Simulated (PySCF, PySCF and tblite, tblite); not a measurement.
# C7H9NO: a path driven as rotation about a bond, and NMR exchange

Aim: the barrier and rate of rotation about a bond in C7H9NO (`C=CN1CC(C)=CC1=O`), and what it does to NMR lines.

Programs: PySCF 2.14.0 with density-fitted response routines of our own, and tblite 0.8.0. All values are computed, except where a source is named. Atoms count from 0 throughout.

### 1 The molecule as given

18 atoms, charge 0, multiplicity 1; geometry from: force field or distance geometry start.

Bonds of the start (Å): C0–C1 1.34, C0–H10 1.10, C0–H9 1.07, C1–H11 1.09, C1–N2 1.38, C3–C4 1.49, C3–H12 1.08, C3–H13 1.10, C4–C5 1.48, C4–C6 1.34, C5–H14 1.10, C5–H15 1.10, C5–H16 1.09, C6–C7 1.47, C6–H17 1.07, C7–O8 1.21, N2–C3 1.43, N2–C7 1.40.

### 2 GFN2-xTB relaxation, start minimum

Job settings and geometry (Å):

```
{"job": {"xc": "GFN2-xTB", "basis": "xTB", "kind": "relax"}, "charge": 0, "multiplicity": 1}
C     -2.794500    -0.957600     0.646400
C     -2.165300     0.221700     0.623900
N     -0.832700     0.390900     0.293100
C      0.063400    -0.642400    -0.120600
C      1.323100     0.112400    -0.348900
C      2.555200    -0.580400    -0.803400
C      1.180300     1.427600    -0.133600
C     -0.208300     1.642400     0.294900
O     -0.668800     2.727200     0.575400
H     -2.335200    -1.893900     0.386400
H     -3.852600    -0.995300     0.933000
H     -2.694800     1.124800     0.913100
H     -0.304100    -1.130500    -1.015200
H      0.187500    -1.377200     0.695200
H      3.387100     0.130400    -0.931500
H      2.862700    -1.325400    -0.048900
H      2.392000    -1.082700    -1.752900
H      1.896500     2.214300    -0.218000
```

Started as:

```bash
$ OMP_NUM_THREADS=1 python ens_run.py task.json out
```

The driver reads the study from task.json and runs its stages one after another.

The program printed:

```text
step      E/eV     max force
  0    -722.38764    1.622
  1    -722.46650    0.814
  2    -722.48845    0.530
  3    -722.50028    0.290
  4    -722.50824    0.236
  5    -722.51345    0.289
  6    -722.51636    0.199
  7    -722.51867    0.112
  8    -722.52067    0.090
  9    -722.52122    0.065
 10    -722.52167    0.043
 11    -722.52195    0.044
 12    -722.52221    0.049
 13    -722.52241    0.045
 14    -722.52258    0.030
 15    -722.52269    0.021
 16    -722.52275    0.019
 17    -722.52279    0.016
 18    -722.52282    0.012
 19    -722.52284    0.009
 20    -722.52285    0.006
 21    -722.52286    0.006
 22    -722.52286    0.007
 23    -722.52287    0.006
 24    -722.52288    0.006
 25    -722.52289    0.006
 26    -722.52289    0.007
 27    -722.52289    0.007
 28    -722.52290    0.005
 29    -722.52290    0.004
 30    -722.52290    0.002
```

Relaxing gained 0.135 eV and moved the atoms by 0.04 Å on average (rms).

### 3 Relaxed scan, rotation

Job settings and geometry (Å):

```
{"job": {"xc": "GFN2-xTB", "basis": "xTB", "coordinate": [["t", [0, 1, 2, 3], 0.25], ["t", [0, 1, 2, 7], 0.25], ["t", [11, 1, 2, 3], 0.25], ["t", [11, 1, 2, 7], 0.25]], "kind": "drive"}, "charge": 0, "multiplicity": 1}
C     -2.794962    -0.940977     0.646755
C     -2.161943     0.224041     0.634921
N     -0.840178     0.417797     0.293557
C      0.066553    -0.627230    -0.108359
C      1.348642     0.113607    -0.361613
C      2.577251    -0.591832    -0.805102
C      1.160980     1.413251    -0.124944
C     -0.227998     1.656333     0.298303
O     -0.767812     2.697556     0.597488
H     -2.317837    -1.868592     0.383084
H     -3.829759    -0.995143     0.927501
H     -2.650992     1.150876     0.901902
H     -0.292296    -1.136384    -1.010395
H      0.181371    -1.377042     0.682972
H      3.395221     0.110829    -0.935454
H      2.868712    -1.341914    -0.070455
H      2.398598    -1.106253    -1.748910
H      1.877691     2.207394    -0.212909
```

The program printed:

```text
point  coordinate     E/eV
  0    -75.400     -722.49437
  1    -60.800     -722.41928
  2    -45.800     -722.31989
  3    -30.600     -722.22499
  4    -15.300     -722.16062
  5      0.200     -722.14438
  6     15.500     -722.17788
  7     30.700     -722.24530
  8     45.600     -722.31969
  9     60.400     -722.37313
 10     75.200     -722.40526
 11     90.000     -722.41963
```

The highest point is number 5, 8.1 kcal/mol above the first.

### 4 Nudged elastic band, leg 1

The job, as its differences from that of step 3:

```diff
@@ -1,2 +1,2 @@
-{"job": {"xc": "GFN2-xTB", "basis": "xTB", "coordinate": [["t", [0, 1, 2, 3], 0.25], ["t", [0, 1, 2, 7], 0.25], ["t", [11, 1, 2, 3], 0.25], ["t", [11, 1, 2, 7], 0.25]], "kind": "drive"}, "charge": 0, "multiplicity": 1}
+{"job": {"xc": "GFN2-xTB", "basis": "xTB", "kind": "neb"}, "charge": 0, "multiplicity": 1}
 C     -2.794962    -0.940977     0.646755
```

The program printed:

```text
image   E - E0 / eV
  0       0.0000
  1       0.1348
  2       0.3381
  3       0.3665
  4       0.2384
  5       0.1342
  6       0.1018
```

The highest point is number 3, 8.5 kcal/mol above the first.

### 5 Saddle search, leg 1

Job settings and geometry (Å):

```
{"job": {"xc": "GFN2-xTB", "basis": "xTB", "kind": "saddle"}, "charge": 0, "multiplicity": 1}
C     -2.809473    -0.532583     1.231872
C     -2.240028    -0.017173     0.159232
N     -0.864978     0.284406     0.096429
C      0.058247    -0.604609    -0.559317
C      1.373328     0.101710    -0.406958
C      2.633004    -0.512187    -0.903116
C      1.177774     1.252097     0.237647
C     -0.251580     1.405749     0.587710
O     -0.797190     2.311368     1.177036
H     -2.241942    -0.729442     2.125156
H     -3.859024    -0.763727     1.254691
H     -2.801245     0.191296    -0.746871
H     -0.207233    -0.752498    -1.613583
H      0.064536    -1.588965    -0.073727
H      3.434293     0.220473    -0.939905
H      2.934012    -1.318953    -0.233208
H      2.488749    -0.940043    -1.892970
H      1.908750     1.993082     0.499881
```

The program printed:

```text
step      E/eV     max force
  0    -722.15639   0.0454
  1    -722.15044   0.1296
  2    -722.15530   0.0422
  3    -722.15202   0.0494
  4    -722.14923   0.0925
  5    -722.15088   0.0241
  6    -722.14952   0.0200
  7    -722.14796   0.0511
  8    -722.14888   0.0160
  9    -722.14817   0.0164
 10    -722.14766   0.0193
 11    -722.14736   0.0114
 12    -722.14725   0.0099
 13    -722.14725   0.0052
 14    -722.14725   0.0000
lowest wavenumbers (cm-1): -136.0 75.2 98.2 175.7 186.6 191.2
```

Point group C1; 1 imaginary mode, 136i cm⁻¹, carried by C0, H9, H11, C1. Steps downhill from it reached both ends.

### 6 Saddle search, other pyramid

Job settings and geometry (Å):

```
{"job": {"xc": "GFN2-xTB", "basis": "xTB", "kind": "saddle"}, "charge": 0, "multiplicity": 1}
C     -2.786344    -0.601933     1.213947
C     -2.252384     0.032175     0.187844
N     -0.869203     0.297871     0.094123
C     -0.282533     1.520335     0.581741
C      1.178569     1.331023     0.288025
C      2.180210     2.374895     0.626292
C      1.358071     0.140974    -0.284816
C      0.064006    -0.560157    -0.423347
O     -0.163048    -1.654543    -0.888336
H     -2.184214    -0.944291     2.038804
H     -3.843687    -0.788815     1.270364
H     -2.854621     0.396718    -0.638760
H     -0.468160     1.650824     1.655550
H     -0.694753     2.394049     0.061986
H      3.177215     2.053638     0.338697
H      1.946215     3.305778     0.110531
H      2.169282     2.578043     1.696773
H      2.279714    -0.297765    -0.617013
```

The program printed:

```text
step      E/eV     max force
  0    -722.14863   0.1036
  1    -722.14697   0.1000
  2    -722.14725   0.0384
  3    -722.14724   0.0054
  4    -722.14725   0.0062
  5    -722.14725   0.0030
lowest wavenumbers (cm-1): -136.3 75.1 97.4 175.6 186.6 191.1
```

Point group C1; 1 imaginary mode, 136i cm⁻¹, carried by C0, H9, H11, C1. Steps downhill from it reached both ends.

### 7 Shieldings, start: PBE0/pcSseg-1

Job settings and geometry (Å):

```
{"job": {"kind": "nmr", "xc": "PBE0", "basis": "pcSseg-1", "pop": false}, "charge": 0, "multiplicity": 1}
C     -2.794962    -0.940977     0.646755
C     -2.161943     0.224041     0.634921
N     -0.840178     0.417797     0.293557
C      0.066553    -0.627230    -0.108359
C      1.348642     0.113607    -0.361613
C      2.577251    -0.591832    -0.805102
C      1.160980     1.413251    -0.124944
C     -0.227998     1.656333     0.298303
O     -0.767812     2.697556     0.597488
H     -2.317837    -1.868592     0.383084
H     -3.829759    -0.995143     0.927501
H     -2.650992     1.150876     0.901902
H     -0.292296    -1.136384    -1.010395
H      0.181371    -1.377042     0.682972
H      3.395221     0.110829    -0.935454
H      2.868712    -1.341914    -0.070455
H      2.398598    -1.106253    -1.748910
H      1.877691     2.207394    -0.212909
```

The program printed:

```text
coarse grid: 15336 points
cycle   1  E = -401.3905299103  dE =  1.675e+00  |g| = 8.747e-01  |ddm| = 3.984e+00
cycle   2  E = -400.8322032070  dE =  5.583e-01  |g| = 1.875e+00  |ddm| = 2.691e+00
cycle   3  E = -401.5404041156  dE = -7.082e-01  |g| = 2.129e-01  |ddm| = 2.112e+00
cycle   4  E = -401.5503863783  dE = -9.982e-03  |g| = 7.539e-02  |ddm| = 2.553e-01
cycle   5  E = -401.5515311960  dE = -1.145e-03  |g| = 2.671e-02  |ddm| = 7.425e-02
cycle   6  E = -401.5517020478  dE = -1.709e-04  |g| = 7.329e-03  |ddm| = 2.974e-02
cycle   7  E = -401.5517142325  dE = -1.218e-05  |g| = 2.864e-03  |ddm| = 8.315e-03
cycle   8  E = -401.5517158697  dE = -1.637e-06  |g| = 5.506e-04  |ddm| = 2.033e-03
final grid: 149008 points
cycle   9  E = -401.6148415394  dE = -3.467e-05  |g| = 1.243e-02  |ddm| = 4.316e-02
cycle  10  E = -401.6147631779  dE =  7.836e-05  |g| = 2.356e-02  |ddm| = 2.993e-02
cycle  11  E = -401.6148733317  dE = -1.102e-04  |g| = 2.864e-03  |ddm| = 2.119e-02
cycle  12  E = -401.6148750623  dE = -1.731e-06  |g| = 3.077e-04  |ddm| = 2.354e-03
cycle  13  E = -401.6148750738  dE = -1.153e-08  |g| = 2.111e-04  |ddm| = 4.818e-04
cycle  14  E = -401.6148750842  dE = -1.037e-08  |g| = 3.959e-05  |ddm| = 2.012e-04
cycle  15  E = -401.6148750845  dE = -3.217e-10  |g| = 1.497e-05  |ddm| = 4.159e-05
converged SCF energy = -401.6148750845

GIAO shielding tensors (ppm)
atom      isotropic    diamagn.    paramagn.     s11        s22        s33       span
  0 C       96.088     256.838    -160.750      9.506    107.382    171.377    161.871
  1 C       50.775     247.531    -196.755    -65.046     63.098    154.273    219.318
  2 N       99.491     337.332    -237.841    -10.813    150.754    158.532    169.345
  3 C      131.605     249.611    -118.007    120.677    122.092    152.044     31.367
  4 C       23.351     264.872    -241.522   -102.069     17.747    154.374    256.442
  5 C      168.315     244.139     -75.824    153.050    164.998    186.895     33.845
  6 C       54.712     254.126    -199.414    -39.637     75.676    128.099    167.736
  7 C       15.920     247.101    -231.182    -74.701     58.727     63.733    138.434
  8 O      -67.832     400.091    -467.924   -355.400   -198.966    350.868    706.268
  9 H       27.442      33.591      -6.149     24.600     25.621     32.104      7.504
 10 H       27.283      27.872      -0.589     24.970     26.159     30.721      5.751
 11 H       24.316      30.359      -6.043     20.753     24.112     28.084      7.331
 12 H       27.883      33.011      -5.128     23.758     27.766     32.126      8.368
 13 H       27.882      33.014      -5.132     23.754     27.768     32.125      8.370
 14 H       29.211      27.674       1.537     24.763     27.996     34.874     10.111
 15 H       29.633      27.903       1.730     25.430     27.877     35.591     10.161
 16 H       29.633      27.904       1.729     25.428     27.883     35.588     10.160
 17 H       25.697      33.001      -7.304     24.140     24.208     28.744      4.604
```

Run time: 28 s. Hardware: 1 thread of INTEL XEON PLATINUM 8581C at 2.10GHz, shared host; peak memory 0.88 GiB.

In short: HOMO -6.47 eV, LUMO -1.14 eV; dipole 4.85 D.

### 8 Shieldings, saddle of leg 1: PBE0/pcSseg-1

Job settings and geometry (Å):

```
{"job": {"kind": "nmr", "xc": "PBE0", "basis": "pcSseg-1", "pop": false}, "charge": 0, "multiplicity": 1}
C     -2.786344    -0.601933     1.213947
C     -2.252384     0.032175     0.187844
N     -0.869203     0.297871     0.094123
C      0.058216    -0.633749    -0.496086
C      1.371290     0.088456    -0.390340
C      2.634173    -0.520421    -0.882046
C      1.172045     1.274713     0.183838
C     -0.259522     1.452275     0.507051
O     -0.811678     2.396982     1.024837
H     -2.184214    -0.944291     2.038804
H     -3.843687    -0.788815     1.270364
H     -2.854621     0.396718    -0.638760
H     -0.204207    -0.850305    -1.539535
H      0.068761    -1.584621     0.050886
H      3.470658     0.153033    -0.718683
H      2.829312    -1.458768    -0.363652
H      2.559765    -0.739961    -1.946745
H      1.901640     2.030640     0.404152
```

The program printed:

```text
coarse grid: 15336 points
cycle   1  E = -401.3766374337  dE =  1.648e+00  |g| = 8.675e-01  |ddm| = 3.963e+00
cycle   2  E = -400.8198971321  dE =  5.567e-01  |g| = 1.860e+00  |ddm| = 3.029e+00
cycle   3  E = -401.5242931979  dE = -7.044e-01  |g| = 2.137e-01  |ddm| = 2.405e+00
cycle   4  E = -401.5344028415  dE = -1.011e-02  |g| = 7.468e-02  |ddm| = 2.746e-01
cycle   5  E = -401.5355681493  dE = -1.165e-03  |g| = 2.265e-02  |ddm| = 7.023e-02
cycle   6  E = -401.5356669962  dE = -9.885e-05  |g| = 6.541e-03  |ddm| = 1.929e-02
cycle   7  E = -401.5356758637  dE = -8.868e-06  |g| = 2.376e-03  |ddm| = 7.797e-03
final grid: 149008 points
cycle   8  E = -401.5985761681  dE = -2.135e-05  |g| = 1.379e-02  |ddm| = 3.394e-02
cycle   9  E = -401.5984762792  dE =  9.989e-05  |g| = 2.682e-02  |ddm| = 3.426e-02
cycle  10  E = -401.5986135614  dE = -1.373e-04  |g| = 2.752e-03  |ddm| = 2.429e-02
cycle  11  E = -401.5986152066  dE = -1.645e-06  |g| = 4.461e-04  |ddm| = 2.365e-03
cycle  12  E = -401.5986152460  dE = -3.933e-08  |g| = 1.815e-04  |ddm| = 5.030e-04
cycle  13  E = -401.5986152542  dE = -8.210e-09  |g| = 3.217e-05  |ddm| = 1.796e-04
cycle  14  E = -401.5986152544  dE = -2.275e-10  |g| = 1.073e-05  |ddm| = 4.186e-05
converged SCF energy = -401.5986152544

GIAO shielding tensors (ppm)
atom      isotropic    diamagn.    paramagn.     s11        s22        s33       span
  0 C       55.370     253.245    -197.875    -65.792     71.640    160.262    226.054
  1 C       41.414     250.696    -209.282    -76.912     71.714    129.440    206.352
  2 N      124.324     336.982    -212.658     28.028    127.972    216.971    188.943
  3 C      124.960     248.109    -123.149    104.924    116.494    153.462     48.538
  4 C       25.084     265.674    -240.589    -98.240     19.247    154.246    252.487
  5 C      168.443     244.169     -75.726    153.506    164.560    187.264     33.759
  6 C       53.850     254.741    -200.891    -41.760     74.672    128.637    170.397
  7 C       15.277     246.435    -231.158    -71.900     54.912     62.820    134.720
  8 O      -61.467     399.664    -461.131   -338.229   -181.899    335.728    673.956
  9 H       26.000      32.317      -6.317     21.449     25.753     30.799      9.350
 10 H       25.952      27.613      -1.661     22.897     25.904     29.055      6.158
 11 H       25.066      29.554      -4.488     22.365     25.607     27.226      4.861
 12 H       27.783      31.787      -4.004     23.652     27.664     32.032      8.380
 13 H       27.889      32.658      -4.769     23.282     28.437     31.949      8.666
 14 H       29.273      27.762       1.511     24.975     27.992     34.852      9.877
 15 H       29.706      28.048       1.658     25.483     27.982     35.653     10.170
 16 H       29.709      27.635       2.073     25.474     27.944     35.708     10.234
 17 H       25.721      33.443      -7.722     24.128     24.506     28.528      4.400
```

Wall time 35 s (1 thread of INTEL XEON PLATINUM 8581C at 2.10GHz, shared host); peak memory 0.9 GiB.

In short: HOMO -7.05 eV, LUMO -0.72 eV; dipole 4.95 D.

The fields below are evaluated on a grid from the run's orbitals.

Frontier orbitals at PBE0/pcSseg-1, with the share of their density that lies nearest to each atom:

```
orbital  energy (eV)                    lies on
   HOMO        -7.05           N2 46 %; O8 30 %
   LUMO        -0.72  C4 30 %; C6 18 %; C7 13 %
```

ELF in a plane through or near 9 of the atoms.

Ten even steps from ' ' (0.00) to '@' (1.00):
```
                                                        
                                                        
                            ..::..                      
                  ::--..    **##**==..                  
                ==@@@@%%    ##@@%%%%++..                
                **@@@@@@::  ****==@@##..                
                ::@@@@%%**##::####**==                  
          ==**    ::++::--@@::::::    ::==--            
        ==@@@@##..::##%%++==**%%==..--####--..          
        ##@@@@@@**##::====..**--##**++@@##====--        
        --##%%++--@@**--@@++%%##**++++%%++%%@@@@==      
          ..--++::++====++::++--..==%%%%**@@@@@@##      
            ::****--    ++%%%%--  --####++%%@@@@--      
              ..::..    ==##%%--  ..**++--::--::        
                          ::--      ....                
                                                        
                                                        
                                                        
                                                        
                                                        
```
The map spans 13.3 Å across and 10.2 Å up, centred on the molecule. Atoms in the plane (x, y in Å): N2 (0.9, 0.2), C3 (-0.2, -0.7), C4 (-1.4, 0.1), C5 (-2.8, -0.5), C6 (-1.1, 1.4), C7 (0.4, 1.5), O8 (1.1, 2.5), H14 (-3.5, 0.2), H17 (-1.7, 2.2).

log10 of the density (e/Å³) in the same plane.

Ten even steps from ' ' (-4.0) to '@' (1.5):
```
                                                        
                            ..::::..                    
                  ........::--====--::                  
              ..::--------==++****++==::                
              ::--==++++==++**%%%%##++--..              
            ..::==******++++##%%@@##++--::              
          ..::--==**##########%%##**++----::..          
        ::--======**##%%%%##@@##**++======----::        
      ..--==++++++**######**####****++++++==----..      
      ::==++**##**##%%@@##**##%%########**++++==::..    
      ::==++**##%%##########################**++--::    
      ..--==**######****##%%##**++****######**++--::    
      ..--==++******++++**####**==++++******++++--..    
        ::--==++++======++****++--============--::      
        ..::::------::----====--::::------::::..        
            ..::::::....::--::::..............          
                          ....                          
                                                        
                                                        
                                                        
```
The map spans 13.3 Å across and 10.2 Å up, centred on the molecule. Atoms in the plane (x, y in Å): N2 (0.9, 0.2), C3 (-0.2, -0.7), C4 (-1.4, 0.1), C5 (-2.8, -0.5), C6 (-1.1, 1.4), C7 (0.4, 1.5), O8 (1.1, 2.5), H14 (-3.5, 0.2), H17 (-1.7, 2.2).

On the surface of density 0.002 e/bohr³ the electrostatic potential runs from -2.27 V near O8 to 1.12 V near H12.

[end of part 1 of 2]

Hardware for the timed runs behind this: one thread of Intel Xeon Platinum 8581C. The machines were shared with other jobs.
